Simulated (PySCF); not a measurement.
# One shape, several levels: C4H6B+ (SMILES CBc1c[cH+]1)

Aim: a comparison of 3 runs (HF/ANO-RCC-MB, HF/ANO-RCC-VDZ, HF/ANO-RCC-VDZP) of C4H6B+. The job is set up through a Python script.

The results are computed with PySCF 2.14.0.

**1. The structure to begin with**

C4H6B+: 11 atoms, total charge +1, spin state singlet. As SMILES, `CBc1c[cH+]1`. The shape is that of a GFN2-xTB optimisation. This is one conformer, not always the lowest.

Bond lengths: C1–B2 1.555 Å, B2–C3 1.496 Å, C3–C4 1.410 Å, C3–C5 1.410 Å, C4–C5 1.345 Å, C1–H6 1.091 Å, C1–H7 1.085 Å, C1–H8 1.092 Å, B2–H9 1.169 Å, C4–H10 1.067 Å, C5–H11 1.067 Å. Some angles: C1–B2–C3 122.4°, B2–C3–C4 151.5°, B2–C3–C5 151.4°, C4–C3–C5 57.0°, C3–C4–C5 61.5°, C3–C5–C4 61.5°, C1–B2–H9 120.8°, C3–B2–H9 116.8°, B2–C1–H6 110.1°, B2–C1–H7 115.8°.

**2. The response to a field at HF/ANO-RCC-MB (sfX2C) (run 1)**

run.py

```python
# CBc1c[cH+]1
import numpy
from pyscf import gto, scf
from pyscf.prop.polarizability import rhf

mol = gto.M(
    atom='''
C     -1.717629     1.936572     2.329843
B     -1.233745     1.155171    -0.460961
C      0.686915    -0.791398    -1.178849
C      1.394504    -3.310177    -1.678587
C      3.155899    -1.489539    -1.894998
H     -1.610160     3.985546     2.521840
H     -0.487568     1.074385     3.724556
H     -3.671247     1.486988     2.818375
H     -2.378466     2.079965    -2.107328
H      0.823788    -5.242251    -1.776550
H      5.037707    -0.885261    -2.297340
''',
    charge=1,
    unit='bohr',
    verbose=3,
    max_memory=1860,
    basis='ano-rcc-mb',
)

mf = scf.RHF(mol)
mf = mf.x2c()
mf.conv_tol = 1e-10
mf.kernel()
if not mf.converged:
    mf = mf.newton().run(mf.mo_coeff, mf.mo_occ)

e_tot = mf.e_tot
print(f'total energy: {e_tot:.8f} hartree')
pol = rhf.Polarizability(mf)
alpha = pol.polarizability()
print('isotropic polarizability %.4f bohr^3' % (numpy.trace(alpha) / 3))
alpha_w = pol.polarizability_with_freq(freq=0.0774)
beta = pol.hyper_polarizability()
```

Launch:

```console
$ OMP_NUM_THREADS=1 python run.py
```

What it wrote:

```text
converged SCF energy = -179.080113988151
total energy: -179.08011399 hartree
isotropic polarizability 31.8546 bohr^3
```

Wall time 6.3 s (1 thread of Arm Neoverse V1, shared host); peak memory 0.15 GiB.

**3. The polarisability at HF/ANO-RCC-VDZ (sfX2C) (run 2)**

mol.xyz

```xyz
11
C4H6B
C     -0.908930     1.024790     1.232900
B     -0.652870     0.611290    -0.243930
C      0.363500    -0.418790    -0.623820
C      0.737940    -1.751670    -0.888270
C      1.670030    -0.788230    -1.002790
H     -0.852060     2.109060     1.334500
H     -0.258010     0.568540     1.970950
H     -1.942740     0.786880     1.491420
H     -1.258630     1.100670    -1.115150
H      0.435930    -2.774080    -0.940110
H      2.665840    -0.468460    -1.215700
```

input.py

```python
import numpy
from pyscf import gto, scf
from pyscf.prop.polarizability import rhf

molecule = gto.M(
    atom='mol.xyz',
    verbose=3,
    max_memory=1860,
    charge=1,
    basis='ano-rcc-vdz',
)

mf = scf.RHF(molecule)
mf = mf.sfx2c1e()
mf.conv_tol = 1e-10
mf.kernel()
if not mf.converged:
    mf = mf.newton().run(mf.mo_coeff, mf.mo_occ)

energy = mf.e_tot
print('E = %.10f Eh' % energy)
pol = rhf.Polarizability(mf)
alpha = pol.polarizability()
print('isotropic polarizability %.4f bohr^3' % (numpy.trace(alpha) / 3))
alpha_w = pol.polarizability_with_freq(freq=0.0774)
beta = pol.hyper_polarizability()
```

Launch:

```console
$ OMP_NUM_THREADS=1 python input.py
```

What it wrote:

```text
converged SCF energy = -179.33219969075
E = -179.3321996908 Eh
isotropic polarizability 41.4053 bohr^3
```

Wall time 9.9 s (1 thread of Arm Neoverse V1, shared host); peak memory 0.16 GiB.

**4. The response to a field at HF/ANO-RCC-VDZP (sfX2C) (run 3)**

run.py

```python
# CBc1c[cH+]1
import numpy
from pyscf import gto, scf
from pyscf.prop.polarizability import rhf

mol = gto.M(
    atom=[
    ('C', (-0.908930, 1.024790, 1.232900)),
    ('B', (-0.652870, 0.611290, -0.243930)),
    ('C', (0.363500, -0.418790, -0.623820)),
    ('C', (0.737940, -1.751670, -0.888270)),
    ('C', (1.670030, -0.788230, -1.002790)),
    ('H', (-0.852060, 2.109060, 1.334500)),
    ('H', (-0.258010, 0.568540, 1.970950)),
    ('H', (-1.942740, 0.786880, 1.491420)),
    ('H', (-1.258630, 1.100670, -1.115150)),
    ('H', (0.435930, -2.774080, -0.940110)),
    ('H', (2.665840, -0.468460, -1.215700)),
],
    verbose=3,
    basis='ano-rcc-vdzp',
    max_memory=1860,
    charge=1,
)

myscf = scf.RHF(mol)
myscf = myscf.x2c()
myscf.conv_tol = 1e-10
myscf.kernel()
if not myscf.converged:
    myscf = myscf.newton().run(myscf.mo_coeff, myscf.mo_occ)

energy = myscf.e_tot
print(f'total energy: {energy:.8f} hartree')
pol = rhf.Polarizability(myscf)
alpha = pol.polarizability()
print('isotropic polarizability %.4f bohr^3' % (numpy.trace(alpha) / 3))
alpha_w = pol.polarizability_with_freq(freq=0.0774)
beta = pol.hyper_polarizability()
```

Launch:

```console
$ OMP_NUM_THREADS=1 python run.py
```

What it wrote:

```text
converged SCF energy = -179.451993329791
total energy: -179.45199333 hartree
isotropic polarizability 44.4190 bohr^3
```

Wall time 69 s (1 thread of Arm Neoverse V1, shared host); peak memory 0.3 GiB.

**5. The series**

```tsv
run	level	energy (Eh)	HOMO energy (eV)	LUMO energy (eV)	HOMO–LUMO gap (eV)	wall time
1	HF/ANO-RCC-MB (sfX2C)	-179.080114	-19.53	-4.34	15.19	6.3 s
2	HF/ANO-RCC-VDZ (sfX2C)	-179.332200	-17.89	-3.06	14.83	9.9 s
3	HF/ANO-RCC-VDZP (sfX2C)	-179.451993	-17.77	-2.67	15.09	69 s
```

**6. Results**

```
                                   quantity          value
                        run 3: total energy  -179.45199 Eh
                         run 3: HOMO energy      -17.77 eV
                         run 3: LUMO energy       -2.67 eV
                       run 3: HOMO–LUMO gap       15.09 eV
          run 3: mean static polarisability     44.4 bohr³
run 3: mean polarisability at ω = 0.0774 Eh     45.4 bohr³
```

In words: The HOMO–LUMO gap runs from 14.83 eV (HF/ANO-RCC-VDZ) to 15.19 eV (HF/ANO-RCC-MB). In run 1 the basis is minimal, so the values are rough. All runs together took 85 s, the longest 69 s.
